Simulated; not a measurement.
# NaCaSe6: a trial structure relaxed, part 2 of 2

Aim: relax a trial structure of NaCaSe6 and see where it ends.

DFT PBE, scalar-relativistic, plane waves, PAW. Earlier steps stand in the parts before.

**4. A further run, with the input changed**

Input file input.yaml:

```yaml
crystal:
  lattice:
    - [0.0, 5.3934418393, 5.3934418393]
    - [5.3934418393, 0.0, 5.3934418393]
    - [5.3934418393, 5.3934418393, 0.0]
  atoms:
    - { symbol: Na, position: [0.0, 0.0, 0.0] }
    - { symbol: Ca, position: [0.5, 0.5, 0.5] }
    - { symbol: Se, position: [0.7544426671, 0.2455573329, 0.2455573329] }
    - { symbol: Se, position: [0.2455573329, 0.7544426671, 0.2455573329] }
    - { symbol: Se, position: [0.2455573329, 0.2455573329, 0.7544426671] }
    - { symbol: Se, position: [0.2455573329, 0.7544426671, 0.7544426671] }
    - { symbol: Se, position: [0.7544426671, 0.2455573329, 0.7544426671] }
    - { symbol: Se, position: [0.7544426671, 0.7544426671, 0.2455573329] }
basis:
  ecutwfc: 420
kpoints:
  mp_grid: { grid: [6, 5, 7] }
hamiltonian:
  xc: pbe
scf:
  occupations: { method: gaussian, width: 0.1 }
  max_iter: 60
output:
  forces: true
  eigenvalues: true
  stress: true
```

The run is started by

```console
$ dft run input.yaml --threads 1 --pin off --max-ram 2048MiB --backend cpu --events-out ev --progress --plain --runs-dir out
```

Log (excerpt; [...] marks lines left out):

```text
Warning: crystal.symmetry: narrowed to the stabiliser of the k-point mesh — unitary ops 48 → 2; excluded 46 operations that carry a point of the 6×5×7 mesh (shift [0, 0, 0]) off the mesh (the run samples exactly the mesh kpoints.mp_grid names, as under crystal.symmetry.detect: false, and [...]
Warning: RAYON_NUM_THREADS=1 ignored (pool sized by the plan → 1); use --threads N
[...]
Pseudopotentials: kind: paw
Pseudopotential: Na, paw, valence charge 9, recommended cutoff 420 eV (normal), Na.paw
Pseudopotential: Ca, paw, valence charge 10, recommended cutoff 420 eV (normal), Ca.paw
Pseudopotential: Se, paw, valence charge 16, recommended cutoff 420 eV (normal), Se.paw
Functional definition: PBE
[...]
Crystal: 8 atoms, lattice volume = 313.782 Å³
Basis set: ecut = 420 eV, 6183 PW (Γ), exchange–correlation on 108×108×108 points (8 copies of the dense FFT grid, shifted against one another)
Bands: 69, of which v1, the nominal top of the filled ones, is band 58 counted from 1 (57 counted from 0)
Symmetry: 2 space group operations
[...]
SCF iter   7: F=-36113.870451 eV  HF=-36113.870451 eV  |F-HF|=1.69e-8  |Δ(HF+E_count)|=   1.20e-7  Δρ=2.44e-6  dr2=2.60e-8  ethr=8.70e-11  ⟨swp⟩=11.3  Hψ=28067  notcnv=0
[...]
SCF converged after 7 iterations
Free energy (F): -36113.870451 eV
[...]
E sigma→0 (E₀):  -36113.838992 eV
Entropy (-TS):   -0.062917 eV (-7.865 meV/atom)
Fermi energy:    1.627799 eV
[...]
--- Forces (eV/Å), atoms counted from 1 ---
  atom   1  Na     0.00000000     0.00000000     0.00000000
  atom   2  Ca     0.00000000     0.00000000     0.00000000
  atom   3  Se     0.00155134    -0.00063265     0.00068132
  atom   4  Se    -0.00099204     0.00302467    -0.00048653
  atom   5  Se     0.00119089    -0.00079517     0.00142999
  atom   6  Se    -0.00155134     0.00063265    -0.00068132
  atom   7  Se     0.00099204    -0.00302467     0.00048653
  atom   8  Se    -0.00119089     0.00079517    -0.00142999
[...]
--- Stress (GPa, compression-positive) ---
       -0.003070      -0.018709      -0.023031
       -0.018709      -0.042616      -0.037394
       -0.023031      -0.037394      -0.022185
  P = ⅓ Tr σ = -0.0226 GPa (-0.226 kbar)
--- Band table (eV; the first three rows and the last of 106) ---
[...]
```

Wall time 1.8 min (1 thread of Arm Neoverse V2, shared host); peak memory 1.5 GiB.

**5. A look at that input**

The run converged and reported no error, with warnings (symmetry narrowed by mesh). Its log warns: «crystal.symmetry: narrowed to the stabiliser of the k-point mesh — unitary ops 48 → 2; excluded 46 operations that carry a point of the 6×5×7 mesh (shift [0, 0 ...»

Look at the input: kpoints.mp_grid.grid is [6, 5, 7]. Unequal divisions along equivalent axes break the crystal's symmetry in the sampling.

To undo it: set kpoints.mp_grid.grid to [6, 6, 6].

| run | ending | energy change | pressure (GPa) | gap (eV) | force (eV/Å) | cycles | time |
| --- | --- | --- | --- | --- | --- | --- | --- |
| step 3 | converged | 0 | 0.0 | 0.00 | 0.00 | - | 2.5 min |
| altered | converged | +1.0 meV/atom | 0.0 | 0.00 | 0.00 | 7 | 1.8 min |

Changing the k-point mesh moves the energy by +1.0 meV/atom. The energy is not variational in the mesh, so the sign tells nothing.

**6. Relaxation repeated from the relaxed cell**

Input file input.yaml:

```yaml
crystal:
  lattice:
    - [0.0, 5.3934418393, 5.3934418393]
    - [5.3934418393, 0.0, 5.3934418393]
    - [5.3934418393, 5.3934418393, 0.0]
  atoms:
    - { symbol: Na, position: [0.0, 0.0, 0.0] }
    - { symbol: Ca, position: [0.5, 0.5, 0.5] }
    - { symbol: Se, position: [0.7544426671, 0.2455573329, 0.2455573329] }
    - { symbol: Se, position: [0.2455573329, 0.7544426671, 0.2455573329] }
    - { symbol: Se, position: [0.2455573329, 0.2455573329, 0.7544426671] }
    - { symbol: Se, position: [0.2455573329, 0.7544426671, 0.7544426671] }
    - { symbol: Se, position: [0.7544426671, 0.2455573329, 0.7544426671] }
    - { symbol: Se, position: [0.7544426671, 0.7544426671, 0.2455573329] }
basis:
  ecutwfc: 420
kpoints:
  mp_grid: { grid: [6, 6, 6] }
hamiltonian:
  xc: pbe
scf:
  occupations: { method: gaussian, width: 0.1 }
output:
  forces: true
  stress: true
  eigenvalues: true
relax:
  adjacent_minimum: "off"
  f_tol: 0.01
  max_steps: 80
  cell: { stress_tol: 0.05 }
```

The run is started by

```console
$ dft run input.yaml --threads 1 --pin off --max-ram 2048MiB --backend cpu --events-out ev --progress --plain --runs-dir out
```

Log (excerpt; [...] marks lines left out):

```text
Warning: RAYON_NUM_THREADS=1 ignored (pool sized by the plan → 1); use --threads N
[...]
[... 5 set-up lines as earlier in the session ...]
[...]
Crystal: 8 atoms, lattice volume = 313.782 Å³
Basis set: ecut = 420 eV, 6183 PW (Γ), exchange–correlation on 108×108×108 points (8 copies of the dense FFT grid, shifted against one another)
Bands: 69, of which v1, the nominal top of the filled ones, is band 58 counted from 1 (57 counted from 0)
[... 1 set-up line as earlier in the session ...]
Space group: Fm-3m (ITA 225), of the structure as read, at distance tolerance 6.8e-5 Å
k-points: 16 of 216
[...]
--- Band table (eV; the first three rows and the last of 16) ---
[...]
--- Relaxed structure (1 steps of the walk, 1 accepted, 1 SCFs on fresh bases) ---
  F+E_penalty+E_count = -36113.87826312 eV   max|allowed force component| = 4.306e-3 eV/Å   (the final SCF, on the basis selected at the relaxed cell)
  cell:  # Å, volume = 313.7820 Å³
    - [0.0, 5.3934418393, 5.3934418393]
    - [5.3934418393, 0.0, 5.3934418393]
    - [5.3934418393, 5.3934418393, 0.0]
  atoms:
    - { symbol: Na, position: [0.0, 0.0, 0.0] }
    - { symbol: Ca, position: [0.49999999999999994, 0.49999999999999994, 0.49999999999999994] }
    - { symbol: Se, position: [0.7544426671, 0.24555733289999998, 0.24555733289999998] }
    - { symbol: Se, position: [0.24555733289999998, 0.7544426671, 0.24555733289999998] }
    - { symbol: Se, position: [0.24555733289999998, 0.24555733289999998, 0.7544426671] }
    - { symbol: Se, position: [0.24555733289999992, 0.7544426671, 0.7544426671] }
    - { symbol: Se, position: [0.7544426671, 0.24555733289999992, 0.7544426671] }
    - { symbol: Se, position: [0.7544426671, 0.7544426671, 0.24555733289999992] }
```

Run time: 41 s. Hardware: 1 thread of Arm Neoverse V2, shared host; peak memory 0.67 GiB.

Step by step:

| step | energy from step 1 (eV/cell) | largest force component (eV/Å) | pressure (GPa) | volume (Å³) |
| --- | --- | --- | --- | --- |
| 1 | 0.0000 | 0.0043 | -0.04 | 313.78 |
| 2 | 0.0000 | 0.0043 | -0.04 | 313.78 |

Step 1 is the start. Step 2 repeats the geometry before it on a plane-wave basis chosen anew for that cell, so its energy need not be comparable with the rows above.

Lengths and angles in the start's conventional setting:

|  | before | after | change |
| --- | --- | --- | --- |
| a (Å) | 10.787 | 10.787 | 0.0 % |
| b (Å) | 10.787 | 10.787 | 0.0 % |
| c (Å) | 10.787 | 10.787 | 0.0 % |
| volume (Å³/atom) | 39.22 | 39.22 | 0.0 % |
| shortest distance (Å) | 2.649 | 2.649 | 0.0 % |
| space group (0.01 Å) | Fm-3m | Fm-3m | same |

The run keeps the 48 symmetry operations of the start, so it could not have lowered the symmetry.

**7. Variant: ecutwfc 22.0 Ry, occupations.width 0.025, mixing.algorithm broyden, mixing.beta 0.7**

Changes to input.yaml since step 6:

```diff
@@ -15,3 +15,3 @@
 basis:
-  ecutwfc: 420
+  ecutwfc: "22.0 Ry"
 kpoints:
@@ -21,7 +21,8 @@
 scf:
-  occupations: { method: gaussian, width: 0.1 }
+  occupations: { method: gaussian, width: 0.025 }
+  mixing: { algorithm: broyden, beta: 0.7 }
 output:
   forces: true
+  eigenvalues: true
   stress: true
-  eigenvalues: true
 relax:
```

The run is started by

```console
$ dft run input.yaml --threads 1 --pin off --max-ram 2048MiB --backend cpu --events-out ev --progress --plain --runs-dir out
```

Log (excerpt; [...] marks lines left out):

```text
Warning: basis.ecutwfc = 299.325248705868 eV is below the records' recommended 420 eV, and the density's cutoff is lower with it unless basis.ecutrho_ratio is high enough to keep the records' density cutoff: compare with a run at a higher cutoff
Warning: RAYON_NUM_THREADS=1 ignored (pool sized by the plan → 1); use --threads N
[...]
[... 5 set-up lines as earlier in the session ...]
[...]
Crystal: 8 atoms, lattice volume = 313.782 Å³
Basis set: ecut = 299.325248705868 eV, 3695 PW (Γ), exchange–correlation on 90×90×90 points (8 copies of the dense FFT grid, shifted against one another)
Bands: 69, of which v1, the nominal top of the filled ones, is band 58 counted from 1 (57 counted from 0)
[... 1 set-up line as earlier in the session ...]
[...]
--- Band table (eV; the first three rows and the last of 16) ---
[...]
--- Relaxed structure (2 steps of the walk, 2 accepted, 1 SCFs on fresh bases) ---
  F+E_penalty+E_count = -36113.62039599 eV   max|allowed force component| = 2.516e-3 eV/Å   (the final SCF, on the basis selected at the relaxed cell)
  cell:  # Å, volume = 312.7049 Å³
    - [2.038148813158236e-34, 5.3872639299403, 5.3872639299403]
    - [5.3872639299403, 1.592303760279872e-34, 5.3872639299403]
    - [5.3872639299403, 5.3872639299403, -4.4584505287836414e-35]
  atoms:
    - { symbol: Na, position: [1.507667373807567e-20, 5.025557912691883e-21, -5.025557912691886e-21] }
    - { symbol: Ca, position: [0.5, 0.5, 0.5] }
    - { symbol: Se, position: [0.7542560741211521, 0.24574392587884786, 0.24574392587884786] }
    - { symbol: Se, position: [0.24574392587884786, 0.7542560741211521, 0.24574392587884786] }
    - { symbol: Se, position: [0.24574392587884789, 0.24574392587884789, 0.7542560741211521] }
    - { symbol: Se, position: [0.24574392587884797, 0.754256074121152, 0.7542560741211521] }
    - { symbol: Se, position: [0.754256074121152, 0.24574392587884797, 0.7542560741211521] }
    - { symbol: Se, position: [0.754256074121152, 0.754256074121152, 0.24574392587884797] }
```

Run time: 35 s. Hardware: 1 thread of Arm Neoverse V2, shared host; peak memory 0.52 GiB.

| run | ending | energy change | pressure (GPa) | gap (eV) | force (eV/Å) | cycles | time |
| --- | --- | --- | --- | --- | --- | --- | --- |
| step 6 | converged | 0 | 0.0 | 0.00 | 0.00 | - | 41 s |
| variant | converged | +28.6 meV/atom (σ→0) | 0.0 | 0.00 | 0.00 | - | 35 s |

Changing the cutoff, smearing and mixing moves the energy by +28.6 meV/atom (σ→0 values), and the final volume goes from 313.78 to 312.70 Å³. More than one kind of setting changed, and this run alone doesn't tell their shares apart. The log warns that the cutoff is under what these potentials recommend, so the shift holds truncation error. These settings are too coarse to quote as the system's properties.

**8. Summary of results**

What follows sums up all 2 parts. Changes of volume or cell count from the first structure of part 1.

```
                              quantity                                                                         value
symmetry at the end (tolerance 0.05 Å)                                                   space group Fm-3m (No. 225)
                     conventional cell  a = 10.787 Å, b = 10.787 Å, c = 10.787 Å, α = 90.00°, β = 90.00°, γ = 90.00°
                                volume                                                                 39.22 Å³/atom
              energy over the elements                                                                 +0.49 eV/atom
                       gap on the mesh                                                                  none (metal)
```

What this shows: The space group Fm-3m (No. 225) is kept, and the volume per atom shrinks by 19.0 % from the first guess. The formation energy is positive, so the separate elements lie lower. No finished test with a distortion of lower symmetry is shown, so the end may be a saddle point. The final runs have no spin polarisation, so no magnetic state was tried and one may lie lower.
